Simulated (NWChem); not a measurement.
Basis-set dependence for trans-dichloroethylene (C2H2Cl2)

```xyz
6

Cl    -2.1351    -0.3540     0.0000
C     -0.5566     0.3678     0.0000
C      0.5566    -0.3678     0.0000
Cl     2.1351     0.3540     0.0000
H     -0.5510     1.4596     0.0000
H      0.5510    -1.4596     0.0000
```
Charge 0, spin multiplicity 1.

The numbers come from NWChem runs, not from measurements. All single points use one geometry, from B3LYP/def2-SVP, a minimum by its harmonic frequencies.

Hartree-Fock energies in Ha, correlation energies in mHa.

The correlated methods keep 12 core orbitals frozen. No row is a measurement; the coupled-cluster row has its own basis-set and correlation limits.

```csv
basis,functions,RHF,MP2,SCS-MP2,CCSD,CCSD+T(CCSD),CCSD(T),CR-CCSD[T],CR-CCSD(T),RI-MP2
STO-3G,30,-985.07496,-138.7,-147.2,-173.5,-175.7,-175.5,-175.3,-175.2,not run
cc-pVDZ,74,-995.87899,-536.4,-521.9,-575.1,-594.1,-593.5,-588.9,-588.5,-536.4
cc-pVTZ,156,-995.93250,-697.1,-686.8,not run,not run,not run,not run,not run,-697.0
```

From cc-pVDZ to cc-pVTZ the Hartree-Fock energy moves by -53.5 mHa and the MP2 correlation energy by -160.7 mHa, which is 23 % of its value in the larger set.
